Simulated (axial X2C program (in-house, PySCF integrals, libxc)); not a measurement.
# TiSi⁻: properties at the nuclei

Wanted for TiSi⁻: properties at the nuclei, at the two-component level.

The runs use an in-house X2C program for linear molecules on PySCF integrals; two-component X2C with atomic mean-field terms, Ti dyall-acv3z, Si dyall-av3z.

All values are calculated.

### 1 Input

Input file task.json:

```json
{"zs": [22, 14], "q": -1, "bas": ["dyall-acv3z", "dyall-av3z"], "r0": 2.52, "levels": ["PBE0", "HF", "LDA", "BP86", "PBE50"], "nst": 3}
```

Keys: zs atomic numbers; q charge; bas basis sets; r0 starting distance in Å; levels methods (HF also brings MP2); nst determinants followed.

On the command line:

```console
> python soeom.py task.json out
```

Nuclei are Gaussian, cores are contracted, and the Gaunt term is on.

### 2 Expectation values, lowest determinant

R = 2.323 Å. State: Ω = 1/2 (excess of +ω over −ω: ω = 1/2).

Output of the PBE0 run:

```text
two-component X2C + atomic mean field  PBE0
basis functions 187  fitting functions 1038  grid points 5079
iter        total energy     max residual
   1      -1143.293247125     6.57e-06
   2      -1143.293247128     5.04e-06
   3      -1143.293247129     4.55e-06
converged
one-electron -1717.92447767  Coulomb 567.82197456  exact exchange -15.44494909  xc functional -47.67875506  nuclear repulsion 70.16210976  atomic mean-field constant -0.22914963
```

The highest occupied spinor is 43% Ti d, 30% Ti s, 10% Si p.

| level | Eeff magnitude (GV/cm) | Ws magnitude Ti (kHz) | A∥/gI Ti (MHz) | qzz Ti (a.u.) | A∥/gI Si (MHz) | qzz Si (a.u.) |
| --- | --- | --- | --- | --- | --- | --- |
| PBE0 | 0.229 | 0.149 | 211 | -1.60 | 173 | -0.37 |
| HF | 0.208 | 0.133 | -167 | -1.96 | 234 | -0.74 |
| LDA | 0.144 | 0.0968 | 156 | -1.47 | 104 | -0.14 |
| BP86 | 0.152 | 0.0967 | 305 | -1.64 | 99.1 | -0.12 |
| PBE50 | 0.237 | 0.149 | 85.3 | -1.73 | 209 | -0.74 |

Eeff is the effective electric field on the electron dipole moment in this Ω state and Ws the scalar–pseudoscalar constant (defined with the proton number Z and per Ω); A∥ is the parallel hyperfine constant, which follows by multiplying with the nuclear g factor gI = μI/(I μN); qzz is the electric field gradient, eQq0 = 234.96 MHz × Q/barn × qzz. The operators were transformed with the bare-nucleus X2C matrices.

### 3 Expectation values, a higher determinant

R = 2.323 Å. State: Ω = 5/2 (excess of +ω over −ω: ω = -1/2, 2 × ω = 3/2), 0.14 eV above the lowest in the PBE0 search for states (made at or near this distance, with looser thresholds).

Output of the PBE0 run:

```text
two-component X2C + atomic mean field  PBE0
basis functions 187  fitting functions 1038  grid points 5079
iter        total energy     max residual
   1      -1143.288124197     3.01e-05
   2      -1143.288124126     8.87e-05
   3      -1143.288124239     1.35e-05
   4      -1143.288124249     1.18e-05
   5      -1143.288124346     8.34e-06
   6      -1143.288124378     3.37e-06
   7      -1143.288124379     1.65e-06
converged
one-electron -1718.62886907  Coulomb 568.56655794  exact exchange -15.45772361  xc functional -47.70104976  nuclear repulsion 70.16210976  atomic mean-field constant -0.22914963
```

The highest occupied spinor is 69% Ti d, 25% Si p, 3% Ti p.

| level | Eeff magnitude (GV/cm) | Ws magnitude Ti (kHz) | A∥/gI Ti (MHz) | qzz Ti (a.u.) | A∥/gI Si (MHz) | qzz Si (a.u.) |
| --- | --- | --- | --- | --- | --- | --- |
| PBE0 | 0.389 | 0.0555 | 145 | -0.24 | -7.3 | -0.38 |
| HF | 0.597 | 0.0846 | 199 | -0.86 | -10.1 | -0.29 |
| LDA | 0.241 | 0.0335 | 116 | -0.33 | 13.1 | -0.46 |
| BP86 | 0.221 | 0.0309 | 112 | -0.30 | 9.77 | -0.42 |
| PBE50 | 0.533 | 0.0771 | 154 | -0.35 | -18 | -0.46 |

### 4 Expectation values, a higher determinant

R = 2.323 Å. State: Ω = 3/2 (excess of +ω over −ω: ω = 3/2), 0.16 eV above the lowest in the PBE0 search for states (made at or near this distance, with looser thresholds).

Output of the PBE0 run:

```text
two-component X2C + atomic mean field  PBE0
basis functions 187  fitting functions 1038  grid points 5079
iter        total energy     max residual
   1      -1143.287248872     1.03e-05
   2      -1143.287248862     3.55e-05
   3      -1143.287248885     7.37e-06
   4      -1143.287248889     5.86e-06
   5      -1143.287248894     3.21e-06
   6      -1143.287248896     7.53e-07
converged
one-electron -1718.85863868  Coulomb 568.82534117  exact exchange -15.46477142  xc functional -47.72214009  nuclear repulsion 70.16210976  atomic mean-field constant -0.22914963
```

The highest occupied spinor is 97% Ti d.

| level | Eeff magnitude (GV/cm) | Ws magnitude Ti (kHz) | A∥/gI Ti (MHz) | qzz Ti (a.u.) | A∥/gI Si (MHz) | qzz Si (a.u.) |
| --- | --- | --- | --- | --- | --- | --- |
| PBE0 | 0.511 | 0.12 | 151 | -0.12 | -36.5 | 0.15 |
| HF | 0.598 | 0.132 | 295 | -0.60 | -26.5 | -0.13 |
| LDA | 0.204 | 0.0489 | 163 | 0.00 | -1.25 | 0.32 |
| BP86 | 0.302 | 0.0728 | 112 | -0.03 | -13.7 | 0.29 |
| PBE50 | 0.606 | 0.14 | 193 | -0.22 | -48.3 | 0.07 |

### 5 Results

| quantity | value |
| --- | --- |
| lowest determinant | Ω = 1/2 (excess of +ω over −ω: ω = 1/2) |
| Eeff magnitude (GV/cm), PBE0 | 0.229 |
| Ws magnitude Ti (kHz), PBE0 | 0.149 |
| A∥/gI Ti (MHz), PBE0 | 211 |
| qzz Ti (a.u.), PBE0 | -1.60 |
| higher determinant | Ω = 5/2 (excess of +ω over −ω: ω = -1/2, 2 × ω = 3/2) |
| Eeff magnitude (GV/cm), PBE0, higher determinant | 0.389 |
| Ws magnitude Ti (kHz), PBE0, higher determinant | 0.0555 |
| A∥/gI Ti (MHz), PBE0, higher determinant | 145 |
| qzz Ti (a.u.), PBE0, higher determinant | -0.24 |
| higher determinant | Ω = 3/2 (excess of +ω over −ω: ω = 3/2) |
| Eeff magnitude (GV/cm), PBE0, higher determinant | 0.511 |
| Ws magnitude Ti (kHz), PBE0, higher determinant | 0.12 |
| A∥/gI Ti (MHz), PBE0, higher determinant | 151 |
| qzz Ti (a.u.), PBE0, higher determinant | -0.12 |

In the first state, the effective field runs from 0.144 to 0.237 GV/cm over the mean-field levels. The expectation values come from single determinants, which for open shells can mix terms of unlike spin or miss the lowest Ω, so a determinant need not be a state. Eeff is the effective electric field on the electron dipole moment in this Ω state and Ws the scalar–pseudoscalar constant (defined with the proton number Z and per Ω); A∥ is the parallel hyperfine constant, which follows by multiplying with the nuclear g factor gI = μI/(I μN); qzz is the electric field gradient, eQq0 = 234.96 MHz × Q/barn × qzz. The operators were transformed with the bare-nucleus X2C matrices.

Cost: 3 timed runs behind this (inputs of 2 atoms) needed 5.5 to 7.2 s of wall time each, on one thread of Arm Neoverse N1. The hosts were shared with other jobs.
